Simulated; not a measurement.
# InAs: what a guessed cell relaxes into

Where does this trial cell of InAs go when cell and atoms are let free?

Program: an electronic-structure code. Level of theory: DFT PBE, scalar-relativistic, plane waves, PAW. These are calculated values, not measurements.

### 1 The structure to begin with

The structure is cubic, space group Pm-3m (No. 221). The conventional cell has a = 3.922 Å, b = 3.922 Å, c = 3.922 Å, α = 90.00°, β = 90.00°, γ = 90.00°. Around In (site symmetry m-3m) lie 8 As at 3.40 Å. As (site symmetry m-3m) is surrounded by 8 In at 3.40 Å.

Coordinates:

```cif
data_structure
_symmetry_space_group_name_H-M 'P 1'
_symmetry_Int_Tables_number 1
_cell_length_a 3.9223
_cell_length_b 3.9223
_cell_length_c 3.9223
_cell_angle_alpha 90.000
_cell_angle_beta 90.000
_cell_angle_gamma 90.000
_cell_volume 60.34
loop_
_atom_site_label
_atom_site_type_symbol
_atom_site_fract_x
_atom_site_fract_y
_atom_site_fract_z
_atom_site_occupancy
In1 In 0.50000 0.50000 0.50000 1
As1 As 0.00000 0.00000 0.00000 1
```

The cell is invented: species swapped into a database cell of EuZn (Pm-3m, No. 221), with As on the Eu sites and In on the Zn sites. Lengths come from tabulated atomic sizes and are only a guess.

### 2 The guess as it stands, on a coarse mesh

The input, input.yaml:

```yaml
crystal:
  lattice:
    - [3.92230052, 0.0, 0.0]
    - [0.0, 3.92230052, 0.0]
    - [0.0, 0.0, 3.92230052]
  atoms:
    - { symbol: In, position: [0.5, 0.5, 0.5] }
    - { symbol: As, position: [0.0, 0.0, 0.0] }
basis:
  ecutwfc: 420
kpoints:
  mp_grid: { grid: [4, 4, 4] }
hamiltonian:
  xc: pbe
scf:
  occupations: { method: gaussian, width: 0.1 }
  lower_state_search: "off"
output:
  forces: true
  stress: true
  eigenvalues: true
```

Run with:

```bash
$ dft run input.yaml --threads 1 --pin off --max-ram 2560MiB --backend cpu --events-out ev --progress --plain --runs-dir out
```

Standard output (excerpt; [...] marks lines left out):

```text
[...]
SCF converged after 7 iterations
Free energy (F): -10453.169949 eV
[...]
E sigma→0 (E₀):  -10453.162297 eV
Entropy (-TS):   -0.015305 eV (-7.653 meV/atom)
Fermi energy:    6.943509 eV
[...]
--- Forces (eV/Å), atoms counted from 1 ---
  atom   1  In     0.00000000     0.00000000     0.00000000
  atom   2  As     0.00000000    -0.00000000    -0.00000000
[...]
--- Stress (GPa, compression-positive) ---
       -7.219627       0.000000       0.000000
        0.000000      -7.219627       0.000000
        0.000000       0.000000      -7.219627
  P = ⅓ Tr σ = -7.2196 GPa (-72.196 kbar)
--- Band table (eV; the first three rows and the last of 10) ---
  k-point 0: bands = ["-28.7180", "-28.7180", "-28.7180", "-28.7174", "-28.7174", "-7.1622", "-7.1622", "-7.0796", "-7.0796", "-7.0796", "-4.0035", "3.6098", "6.5144", "6.5144", "6.5144", "12.0272", "12.0272", "14.0110"]
[...]
```

Run time: 1.1 s. Hardware: 1 thread of Arm Neoverse V1, shared host; peak memory 0.29 GiB.

Read-out: pressure -7.2 GPa, largest force 0.00 eV/Å, gap on this mesh none (metal). A guess like this is first relaxed loosely on the coarse mesh.

### 3 A loose first relaxation

input.yaml, as its differences from that of step 2:

```diff
@@ -21 +21,6 @@
   eigenvalues: true
+relax:
+  adjacent_minimum: "off"
+  f_tol: 0.04
+  max_steps: 70
+  cell: { stress_tol: 0.4 }
```

Run with:

```bash
$ dft run input.yaml --threads 1 --pin off --max-ram 2560MiB --backend cpu --events-out ev --progress --plain --runs-dir out
```

Standard output:

```text
Warning: RAYON_NUM_THREADS=1 ignored (pool sized by the plan → 1); use --threads N
Engine: dft, aarch64-unknown-linux-gnu
Pseudopotentials: kind: paw
Pseudopotential: In, paw, valence charge 13, recommended cutoff 420 eV (normal), In.paw
Pseudopotential: As, paw, valence charge 15, recommended cutoff 420 eV (normal), As.paw
Functional definition: PBE
  parameter kappa = 0.804
  parameter beta = 0.06672455060314922
  exchange = pbe_x(kappa = kappa, mu = beta*pi^2/3)
  correlation = pbe_c(beta = beta)
Crystal: 2 atoms, lattice volume = 60.342 Å³
Basis set: ecut = 420 eV, 1189 PW (Γ), exchange–correlation on 54×54×54 points (8 copies of the dense FFT grid, shifted against one another)
Bands: 18, of which v1, the nominal top of the filled ones, is band 14 counted from 1 (13 counted from 0)
Symmetry: 48 space group operations
Space group: Pm-3m (ITA 221), of the structure as read, at distance tolerance 3.9e-5 Å
k-points: 10 of 64
Non-local potential: In, projectors of the file, l = 0: 2, l = 1: 2, l = 2: 2, l = 3: 2
Non-local potential: As, projectors of the file, l = 0: 2, l = 1: 2, l = 2: 3, l = 3: 1
PAW form: soft (Blöchl's): semilocal exchange-correlation on the pseudo side does not see the compensation charge
PAW one-centre angular grid: In, 590 points (default); XC on 64 Gauss nodes
PAW one-centre angular grid: As, 590 points (default); XC on 64 Gauss nodes
Initial density: superposition of atomic densities (neutral atoms: chi_scale 0, normalization atom), corrected by the library's trained network
Initial wavefunctions: pseudopotential atomic-orbital guess
Functional: x = pbe(κ = 0.804, μ = 0.2195149727645171), c = pbe(β = 0.06672455060314922)
SCF iter   1: F=—  HF=-10453.173927 eV  |F-HF|=—  |Δ(HF+E_count)|=         —  Δρ=2.63e-3  dr2=1.09e-2  ethr=1.77e-3  ⟨swp⟩=6.1  Hψ=877  notcnv=0
preconditioner: auto → Kerker (q_TF=auto, 2.401 Å⁻¹)  [metal: Δε(μ)=0.065 eV  Ē_g=13.120 eV  σ=0.100 eV  W_gap=0.34  n_scr=18 (ndim 8)  ℏωp=20.3 eV  f_vac=0.000  D(μ)=2.88/eV (n_scr^D=26)]
SCF iter   2: F=—  HF=-10453.170652 eV  |F-HF|=—  |Δ(HF+E_count)|=   3.27e-3  Δρ=1.78e-3  dr2=3.33e-3  ethr=3.91e-5  ⟨swp⟩=2.0  Hψ=306  notcnv=0
SCF iter   3: F=—  HF=-10453.169980 eV  |F-HF|=—  |Δ(HF+E_count)|=   6.72e-4  Δρ=4.76e-4  dr2=2.83e-4  ethr=1.19e-5  ⟨swp⟩=1.7  Hψ=196  notcnv=0
SCF iter   4: F=—  HF=-10453.169926 eV  |F-HF|=—  |Δ(HF+E_count)|=   5.37e-5  Δρ=1.95e-4  dr2=2.52e-5  ethr=1.01e-6  ⟨swp⟩=2.8  Hψ=302  notcnv=0
SCF iter   5: F=—  HF=-10453.169951 eV  |F-HF|=—  |Δ(HF+E_count)|=   2.50e-5  Δρ=6.20e-5  dr2=2.42e-6  ethr=8.98e-8  ⟨swp⟩=2.0  Hψ=320  notcnv=0
SCF iter   6: F=—  HF=-10453.169949 eV  |F-HF|=—  |Δ(HF+E_count)|=   1.82e-6  Δρ=3.02e-5  dr2=4.01e-7  ethr=8.64e-9  ⟨swp⟩=2.0  Hψ=320  notcnv=0
SCF iter   7: F=-10453.169949 eV  HF=-10453.169949 eV  |F-HF|=1.08e-8  |Δ(HF+E_count)|=   9.35e-8  Δρ=6.34e-6  dr2=3.30e-8  ethr=3.57e-10  ⟨swp⟩=5.9  Hψ=777  notcnv=0
SCF 1 converged in 7 iterations: F = -10453.169949 eV  dr2 = 3.30e-8
relax step   1: F+E_penalty+E_count = -10453.16994946 eV  Δ(F+E_penalty+E_count) = +0.000e0 eV  max|allowed force component| = 2.603e-29 eV/Å  Δτ_max = 0.0000 Å  P = -7.220 GPa  Ω = 60.342 Å³  (7 SCF iters, dr2 threshold 1.00e-7 eV, accepted)
Crystal: 2 atoms, lattice volume = 51.941 Å³
Basis set: ecut = 420 eV, 1021 PW (Γ), exchange–correlation on 54×54×54 points (8 copies of the dense FFT grid, shifted against one another)
Initial density: handed on by an earlier stage of this run
Initial wavefunctions: those handed on with the density
iter 1 solved again at ethr=6.10e-6 eV; its pass at ethr=3.10e-3 eV (dr2=1.71e-3 eV) is discarded
SCF iter   1: F=—  HF=-10453.497987 eV  |F-HF|=—  |Δ(HF+E_count)|=         —  Δρ=2.27e-3  dr2=1.72e-3  ethr=6.10e-6  ⟨swp⟩=2.4  Hψ=1181  notcnv=0
preconditioner: auto → Resta (q_TF=auto, 2.461 Å⁻¹)  ε∞=3.6  [insulator: Δε(μ)=0.202 eV  Ē_g=13.562 eV  σ=0.100 eV  W_gap=0.79  n_scr=18 (ndim 8)  ℏωp=21.9 eV  f_vac=0.000  D(μ)=1.55/eV (n_scr^D=6)  ε∞_Penn≈3.6]
SCF iter   2: F=—  HF=-10453.498186 eV  |F-HF|=—  |Δ(HF+E_count)|=   1.99e-4  Δρ=1.35e-3  dr2=6.37e-4  ethr=6.10e-6  ⟨swp⟩=1.0  Hψ=180  notcnv=0
SCF iter   3: F=—  HF=-10453.498343 eV  |F-HF|=—  |Δ(HF+E_count)|=   1.57e-4  Δρ=1.57e-4  dr2=1.03e-5  ethr=2.28e-6  ⟨swp⟩=2.4  Hψ=255  notcnv=0
SCF iter   4: F=—  HF=-10453.498336 eV  |F-HF|=—  |Δ(HF+E_count)|=   7.09e-6  Δρ=7.37e-5  dr2=2.26e-6  ethr=3.68e-8  ⟨swp⟩=2.0  Hψ=319  notcnv=0
SCF iter   5: F=-10453.498337 eV  HF=-10453.498337 eV  |F-HF|=1.84e-8  |Δ(HF+E_count)|=   1.46e-6  Δρ=1.47e-5  dr2=9.56e-8  ethr=7.14e-10  ⟨swp⟩=3.6  Hψ=783  notcnv=0
SCF 2 converged in 5 iterations: F = -10453.498337 eV  dr2 = 9.56e-8
relax step   2: F+E_penalty+E_count = -10453.49833739 eV  Δ(F+E_penalty+E_count) = -3.284e-1 eV  max|allowed force component| = 5.752e-30 eV/Å  Δτ_max = 0.0000 Å  P = -4.737 GPa  Ω = 51.941 Å³  energy of the carried Pulay correction = +1.495e-3 eV  (5 SCF iters, dr2 threshold 2.00e-7 eV, accepted)
Crystal: 2 atoms, lattice volume = 44.357 Å³
Basis set: ecut = 420 eV, 847 PW (Γ), exchange–correlation on 54×54×54 points (8 copies of the dense FFT grid, shifted against one another)
iter 1 solved again at ethr=2.84e-5 eV; its pass at ethr=3.10e-3 eV (dr2=7.97e-3 eV) is discarded
SCF iter   1: F=—  HF=-10453.580637 eV  |F-HF|=—  |Δ(HF+E_count)|=         —  Δρ=3.21e-3  dr2=8.05e-3  ethr=2.84e-5  ⟨swp⟩=1.2  Hψ=1091  notcnv=0
preconditioner: auto → Resta (q_TF=auto, 2.527 Å⁻¹)  ε∞=3.8  [insulator: Δε(μ)=0.532 eV  Ē_g=14.240 eV  σ=0.100 eV  W_gap=0.66  n_scr=18 (ndim 8)  ℏωp=23.7 eV  f_vac=0.000  D(μ)=2.41/eV (n_scr^D=26)  ε∞_Penn≈3.8]
SCF iter   2: F=—  HF=-10453.578751 eV  |F-HF|=—  |Δ(HF+E_count)|=   1.89e-3  Δρ=1.20e-3  dr2=8.44e-4  ethr=2.84e-5  ⟨swp⟩=1.8  Hψ=199  notcnv=0
SCF iter   3: F=—  HF=-10453.578545 eV  |F-HF|=—  |Δ(HF+E_count)|=   2.05e-4  Δρ=3.97e-4  dr2=5.01e-5  ethr=3.02e-6  ⟨swp⟩=2.0  Hψ=307  notcnv=0
SCF iter   4: F=—  HF=-10453.578535 eV  |F-HF|=—  |Δ(HF+E_count)|=   1.06e-5  Δρ=1.55e-4  dr2=7.59e-6  ethr=1.79e-7  ⟨swp⟩=2.0  Hψ=323  notcnv=0
SCF iter   5: F=—  HF=-10453.578536 eV  |F-HF|=—  |Δ(HF+E_count)|=   1.13e-6  Δρ=2.76e-5  dr2=2.49e-7  ethr=2.71e-8  ⟨swp⟩=2.8  Hψ=326  notcnv=0
SCF iter   6: F=-10453.578536 eV  HF=-10453.578536 eV  |F-HF|=7.90e-9  |Δ(HF+E_count)|=   9.47e-8  Δρ=7.37e-6  dr2=1.46e-8  ethr=7.14e-10  ⟨swp⟩=4.7  Hψ=674  notcnv=0
SCF 3 converged in 6 iterations: F = -10453.578536 eV  dr2 = 1.46e-8
relax step   3: F+E_penalty+E_count = -10453.57853590 eV  Δ(F+E_penalty+E_count) = -8.020e-2 eV  max|allowed force component| = 3.432e-29 eV/Å  Δτ_max = 0.0000 Å  P = +2.417 GPa  Ω = 44.357 Å³  energy of the carried Pulay correction = +3.051e-3 eV  (6 SCF iters, dr2 threshold 2.00e-7 eV, accepted)
Crystal: 2 atoms, lattice volume = 46.658 Å³
Basis set: ecut = 420 eV, 925 PW (Γ), exchange–correlation on 54×54×54 points (8 copies of the dense FFT grid, shifted against one another)
iter 1 solved again at ethr=7.81e-6 eV; its pass at ethr=3.10e-3 eV (dr2=2.19e-3 eV) is discarded
SCF iter   1: F=—  HF=-10453.592346 eV  |F-HF|=—  |Δ(HF+E_count)|=         —  Δρ=1.50e-3  dr2=2.18e-3  ethr=7.81e-6  ⟨swp⟩=1.9  Hψ=1115  notcnv=0
preconditioner: auto → Resta (q_TF=auto, 2.506 Å⁻¹)  ε∞=3.7  [insulator: Δε(μ)=0.164 eV  Ē_g=13.990 eV  σ=0.100 eV  W_gap=0.74  n_scr=18 (ndim 8)  ℏωp=23.1 eV  f_vac=0.000  D(μ)=1.61/eV (n_scr^D=18)  ε∞_Penn≈3.7]
SCF iter   2: F=—  HF=-10453.591778 eV  |F-HF|=—  |Δ(HF+E_count)|=   5.69e-4  Δρ=5.76e-4  dr2=3.05e-4  ethr=7.80e-6  ⟨swp⟩=1.8  Hψ=199  notcnv=0
SCF iter   3: F=—  HF=-10453.591684 eV  |F-HF|=—  |Δ(HF+E_count)|=   9.36e-5  Δρ=1.36e-4  dr2=7.43e-6  ethr=1.09e-6  ⟨swp⟩=3.0  Hψ=319  notcnv=0
SCF iter   4: F=—  HF=-10453.591672 eV  |F-HF|=—  |Δ(HF+E_count)|=   1.23e-5  Δρ=6.52e-5  dr2=9.97e-7  ethr=2.66e-8  ⟨swp⟩=2.0  Hψ=318  notcnv=0
SCF iter   5: F=-10453.591672 eV  HF=-10453.591672 eV  |F-HF|=1.25e-8  |Δ(HF+E_count)|=   1.71e-7  Δρ=9.81e-6  dr2=4.91e-8  ethr=7.14e-10  ⟨swp⟩=5.6  Hψ=756  notcnv=0
SCF 4 converged in 5 iterations: F = -10453.591672 eV  dr2 = 4.91e-8
relax step   4: F+E_penalty+E_count = -10453.59167187 eV  Δ(F+E_penalty+E_count) = -1.314e-2 eV  max|allowed force component| = 9.532e-30 eV/Å  Δτ_max = 0.0000 Å  P = -0.400 GPa  Ω = 46.658 Å³  energy of the carried Pulay correction = +2.555e-3 eV  (5 SCF iters, dr2 threshold 2.00e-7 eV, accepted)
Crystal: 2 atoms, lattice volume = 46.317 Å³
iter 1 solved again at ethr=2.35e-7 eV; its pass at ethr=3.10e-3 eV (dr2=6.59e-5 eV) is discarded
SCF iter   1: F=—  HF=-10453.592217 eV  |F-HF|=—  |Δ(HF+E_count)|=         —  Δρ=1.87e-4  dr2=3.28e-5  ethr=2.35e-7  ⟨swp⟩=2.3  Hψ=1016  notcnv=0
preconditioner: auto → Resta (q_TF=auto, 2.509 Å⁻¹)  ε∞=3.7  [insulator: Δε(μ)=0.117 eV  Ē_g=14.035 eV  σ=0.100 eV  W_gap=0.59  n_scr=18 (ndim 8)  ℏωp=23.1 eV  f_vac=0.000  D(μ)=1.91/eV (n_scr^D=18)  ε∞_Penn≈3.7]
SCF iter   2: F=—  HF=-10453.592201 eV  |F-HF|=—  |Δ(HF+E_count)|=   1.60e-5  Δρ=6.47e-5  dr2=3.57e-6  ethr=1.17e-7  ⟨swp⟩=1.8  Hψ=200  notcnv=0
SCF iter   3: F=-10453.592200 eV  HF=-10453.592200 eV  |F-HF|=1.20e-7  |Δ(HF+E_count)|=   1.18e-6  Δρ=1.83e-5  dr2=1.48e-7  ethr=7.14e-10  ⟨swp⟩=4.1  Hψ=815  notcnv=0
SCF 5 converged in 3 iterations: F = -10453.592200 eV  dr2 = 1.48e-7
relax step   5: F+E_penalty+E_count = -10453.59219964 eV  Δ(F+E_penalty+E_count) = -5.278e-4 eV  max|allowed force component| = 5.785e-30 eV/Å  Δτ_max = 0.0000 Å  P = -0.025 GPa  Ω = 46.317 Å³  energy of the carried Pulay correction = +2.627e-3 eV  (3 SCF iters, dr2 threshold 2.00e-7 eV, accepted)
Basis set: ecut = 420 eV, 925 PW (Γ), exchange–correlation on 50×50×50 points (8 copies of the dense FFT grid, shifted against one another)
Initial wavefunctions: pseudopotential atomic-orbital guess (no wavefunctions were taken with the density)
iter 1 solved again at ethr=1.20e-7 eV; its pass at ethr=3.10e-3 eV (dr2=3.35e-5 eV) is discarded
SCF iter   1: F=—  HF=-10453.590324 eV  |F-HF|=—  |Δ(HF+E_count)|=         —  Δρ=2.84e-4  dr2=6.92e-6  ethr=1.20e-7  ⟨swp⟩=2.7  Hψ=1266  notcnv=0
preconditioner: auto → Resta (q_TF=auto, 2.509 Å⁻¹)  ε∞=3.7  [insulator: Δε(μ)=0.120 eV  Ē_g=14.033 eV  σ=0.100 eV  W_gap=0.60  n_scr=18 (ndim 8)  ℏωp=23.1 eV  f_vac=0.000  D(μ)=1.89/eV (n_scr^D=18)  ε∞_Penn≈3.7]
SCF iter   2: F=—  HF=-10453.590348 eV  |F-HF|=—  |Δ(HF+E_count)|=   2.32e-5  Δρ=1.43e-4  dr2=1.98e-6  ethr=2.47e-8  ⟨swp⟩=2.0  Hψ=288  notcnv=0
SCF iter   3: F=—  HF=-10453.590353 eV  |F-HF|=—  |Δ(HF+E_count)|=   5.11e-6  Δρ=3.62e-5  dr2=1.92e-7  ethr=7.08e-9  ⟨swp⟩=2.7  Hψ=272  notcnv=0
SCF iter   4: F=—  HF=-10453.590353 eV  |F-HF|=—  |Δ(HF+E_count)|=   3.96e-8  Δρ=4.55e-6  dr2=8.14e-9  ethr=6.87e-10  ⟨swp⟩=2.0  Hψ=323  notcnv=0
SCF iter   5: F=-10453.590353 eV  HF=-10453.590353 eV  |F-HF|=2.18e-10  |Δ(HF+E_count)|=   7.55e-9  Δρ=1.16e-6  dr2=2.42e-10  ethr=4.57e-12  ⟨swp⟩=4.7  Hψ=721  notcnv=0
SCF 6 converged in 5 iterations: F = -10453.590353 eV  dr2 = 2.42e-10
relax step   6: F+E_penalty+E_count = -10453.59035270 eV  Δ(F+E_penalty+E_count) = +1.847e-3 eV  max|allowed force component| = 3.151e-30 eV/Å  Δτ_max = 0.0000 Å  P = -0.047 GPa  Ω = 46.317 Å³  stress off target by 4.74e-2 GPa  SCF on the basis re-selected at this cell (its energy is not comparable with the rows above)  (5 SCF iters)
basis re-selected at this cell: Δ(F+E_penalty+E_count) = +1.847e-3 eV, ΔP = -0.023 GPa vs the last step (what re-selecting the basis moved, of the pressure what is left beyond the Pulay correction that the steps carried, after the strain that the cell walked since its last selection, with what the two solves' SCF thresholds leave and, on support functions, any second-order correction that the steps lacked; it is no measure of the basis error at this ecutwfc). The dense FFT grid was sized anew with the basis: this SCF ran on 25×25×25 points, the steps before it on 27×27×27, so part of this shift can come from that change (see relax.cell in the input reference). This SCF's stress stands 4.74e-2 GPa from its target on what of the cell is left free (relax.cell.stress_tol is 4.00e-1 GPa) and its largest allowed force component is 3.15e-30 eV/Å (relax.f_tol is 4.00e-2 eV/Å): within both
SCF converged after 5 iterations
Free energy (F): -10453.590353 eV
Harris-Foulkes:  -10453.590353 eV  (|F-HF|=2.18e-10)
Internal energy: -10453.580905 eV  (E = F + TS)
E sigma→0 (E₀):  -10453.585629 eV
Entropy (-TS):   -0.009447 eV (-4.724 meV/atom)
Fermi energy:    10.471517 eV
--- Per-component energies (eV) ---
  E_band       = -244.590129
  E_kinetic    = 342.706758
  E_local      = -2645.929610  (includes V_loc(G=0)·N_el)
  E_nonlocal   = -304.465253
  E_hartree    = 1303.655694
  E_xc         = -294.799557
  E_vxc        = -178.606203  (∫ρ·V_xc dr)
  E_paw        = -5986.545992  (= ΣΔE_a)
  E_vpaw       = -65.608033  (= ΣTr[D̂ρ^β])
  E_aug_tail   = 0.000032  (compensation charges beyond the density's cutoff)
  E_ewald      = -2868.202978
  E_smearing   = -0.009447  (= −TS)
  E_closure    = 0.000000  (closes the sum)
  Σ components = -10453.590353   (vs F -10453.590353, Δ=0.00e0)
--- Forces (eV/Å), atoms counted from 1 ---
  atom   1  In     0.00000000    -0.00000000     0.00000000
  atom   2  As     0.00000000     0.00000000     0.00000000
  max |Σ_I F_I| component: 6.32e-30 eV/Å
--- Stress (GPa, compression-positive) ---
       -0.047376      -0.000000      -0.000000
       -0.000000      -0.047376       0.000000
        0.000000       0.000000      -0.047376
  P = ⅓ Tr σ = -0.0474 GPa (-0.474 kbar)
--- Band table (eV; the first three rows and the last of 10) ---
  k-point 0: bands = ["-25.2656", "-25.2656", "-25.2643", "-25.2643", "-25.2643", "-3.8166", "-3.8166", "-3.6263", "-3.6263", "-3.6263", "-1.9151", "8.0554", "9.7819", "9.7819", "9.7819", "15.4564", "15.4564", "19.6651"]
  k-point 1: bands = ["-25.2655", "-25.2648", "-25.2648", "-25.2642", "-25.2634", "-3.8097", "-3.7394", "-3.6624", "-3.6624", "-3.6233", "-1.3610", "5.4239", "10.4151", "10.4151", "10.9310", "15.9735", "16.2581", "17.4385"]
  k-point 2: bands = ["-25.2655", "-25.2654", "-25.2654", "-25.2641", "-25.2612", "-3.8027", "-3.6981", "-3.6981", "-3.6637", "-3.6203", "-0.5066", "3.4094", "11.3710", "11.3710", "12.5542", "13.6092", "15.4135", "15.4135"]
  k-point 9: bands = ["-25.2665", "-25.2665", "-25.2665", "-25.2588", "-25.2588", "-3.7907", "-3.7907", "-3.7907", "-3.5413", "-3.5413", "1.2683", "8.3521", "8.3521", "8.3521", "9.2248", "10.5355", "10.5355", "10.5355"]
--- Relaxed structure (5 steps of the walk, 5 accepted, 1 SCFs on fresh bases) ---
  F+E_penalty+E_count = -10453.59035270 eV   max|allowed force component| = 3.151e-30 eV/Å   (the final SCF, on the basis selected at the relaxed cell)
  cell:  # Å, volume = 46.3165 Å³
    - [3.591247960563665, 1.0111132208032987e-33, 2.0543252740130518e-33]
    - [1.0111132208032987e-33, 3.591247960563665, -2.5679065925163143e-34]
    - [2.0543252740130518e-33, 0.0, 3.591247960563665]
  atoms:
    - { symbol: In, position: [0.5, 0.5, 0.5] }
    - { symbol: As, position: [6.137756192320851e-35, -3.682653715432555e-35, 1.2275512384746651e-35] }
```

It took 5.8 s on 1 thread of Arm Neoverse V1, shared host; peak memory 0.3 GiB.

Relaxation path:

| step | energy from step 1 (eV/cell) | largest force component (eV/Å) | pressure (GPa) | volume (Å³) |
| --- | --- | --- | --- | --- |
| 1 | 0.0000 | 0.0000 | -7.22 | 60.34 |
| 2 | -0.3284 | 0.0000 | -4.74 | 51.94 |
| 3 | -0.4086 | 0.0000 | 2.42 | 44.36 |
| 4 | -0.4217 | 0.0000 | -0.40 | 46.66 |
| 5 | -0.4223 | 0.0000 | -0.02 | 46.32 |
| 6 | -0.4204 | 0.0000 | -0.05 | 46.32 |

Step 1 is the start. Step 6 repeats the geometry before it on a plane-wave basis chosen anew for that cell, so its energy need not be comparable with the rows above.

|  | before | after | change |
| --- | --- | --- | --- |
| a (Å) | 3.922 | 3.591 | -8.4 % |
| b (Å) | 3.922 | 3.591 | -8.4 % |
| c (Å) | 3.922 | 3.591 | -8.4 % |
| volume (Å³/atom) | 30.17 | 23.16 | -23.2 % |
| shortest distance (Å) | 3.397 | 3.110 | -8.4 % |
| space group (0.01 Å) | Pm-3m | Pm-3m | same |

The run keeps the 48 symmetry operations of the start, so it could not have lowered the symmetry.

### 4 Another rough relaxation

The end of the coarse run is made exact in the group found at a tolerance of 0.06 Å and reduced to its primitive cell.

input.yaml, as its differences from that of step 3:

```diff
@@ -2,5 +2,5 @@
   lattice:
-    - [3.92230052, 0.0, 0.0]
-    - [0.0, 3.92230052, 0.0]
-    - [0.0, 0.0, 3.92230052]
+    - [3.5912479606, 0.0, 0.0]
+    - [0.0, 3.5912479606, 0.0]
+    - [0.0, 0.0, 3.5912479606]
   atoms:
@@ -11,3 +11,3 @@
 kpoints:
-  mp_grid: { grid: [4, 4, 4] }
+  mp_grid: { grid: [6, 6, 6] }
 hamiltonian:
```

Run with:

```bash
$ dft run input.yaml --threads 1 --pin off --max-ram 2560MiB --backend cpu --events-out ev --progress --plain --runs-dir out
```

Standard output (excerpt; [...] marks lines left out):

```text
Warning: RAYON_NUM_THREADS=1 ignored (pool sized by the plan → 1); use --threads N
[...]
[... 4 set-up lines as earlier in the session ...]
[...]
Crystal: 2 atoms, lattice volume = 46.317 Å³
Basis set: ecut = 420 eV, 925 PW (Γ), exchange–correlation on 50×50×50 points (8 copies of the dense FFT grid, shifted against one another)
Bands: 18, of which v1, the nominal top of the filled ones, is band 14 counted from 1 (13 counted from 0)
[... 1 set-up line as earlier in the session ...]
Space group: Pm-3m (ITA 221), of the structure as read, at distance tolerance 3.6e-5 Å
k-points: 20 of 216
[...]
SCF iter   1: F=—  HF=-10453.594722 eV  |F-HF|=—  |Δ(HF+E_count)|=         —  Δρ=1.62e-3  dr2=2.19e-3  ethr=1.77e-3  ⟨swp⟩=5.5  Hψ=3809  notcnv=0  defer=24
[...]
Fermi energy:    10.658968 eV
[...]
--- Forces (eV/Å), atoms counted from 1 ---
  atom   1  In     0.00000000     0.00000000    -0.00000000
  atom   2  As     0.00000000     0.00000000     0.00000000
[...]
--- Stress (GPa, compression-positive) ---
        0.053249       0.000000       0.000000
        0.000000       0.053249       0.000000
        0.000000       0.000000       0.053249
  P = ⅓ Tr σ = 0.0532 GPa (0.532 kbar)
--- Band table (eV; the first three rows and the last of 20) ---
[... band rows left out ...]
[...]
--- Relaxed structure (2 steps of the walk, 2 accepted, 1 SCFs on fresh bases) ---
  F+E_penalty+E_count = -10453.59508454 eV   max|allowed force component| = 4.010e-30 eV/Å   (the final SCF, on the basis selected at the relaxed cell)
  cell:  # Å, volume = 45.6236 Å³
    - [3.573248950230355, -2.246918268451775e-34, -6.419766481290786e-35]
    - [-2.246918268451775e-34, 3.573248950230355, 0.0]
    - [-6.419766481290786e-35, 0.0, 3.573248950230355]
  atoms:
    - { symbol: In, position: [0.5, 0.5, 0.5] }
    - { symbol: As, position: [-1.787614375760959e-35, 5.586294924212351e-37, 5.586294924252997e-37] }
```

Wall time 4.5 s (1 thread of Arm Neoverse V1, shared host); peak memory 0.31 GiB.

Relaxation path:

```csv
step,energy from step 1 (eV/cell),largest force component (eV/Å),pressure (GPa),volume (Å³)
1,0.0000,0.0000,-0.67,46.32
2,-0.0015,0.0000,0.05,45.62
3,-0.0014,0.0000,0.05,45.62
```

Step 1 is the start. Step 3 repeats the geometry before it on a plane-wave basis chosen anew for that cell, so its energy need not be comparable with the rows above.

|  | before | after | change |
| --- | --- | --- | --- |
| a (Å) | 3.591 | 3.573 | -0.5 % |
| b (Å) | 3.591 | 3.573 | -0.5 % |
| c (Å) | 3.591 | 3.573 | -0.5 % |
| volume (Å³/atom) | 23.16 | 22.81 | -1.5 % |
| shortest distance (Å) | 3.110 | 3.095 | -0.5 % |
| space group (0.01 Å) | Pm-3m | Pm-3m | same |

Forces and stress were held to the start's 48 operations: a distortion of lower symmetry was not tested.

[end of part 1 of 2]
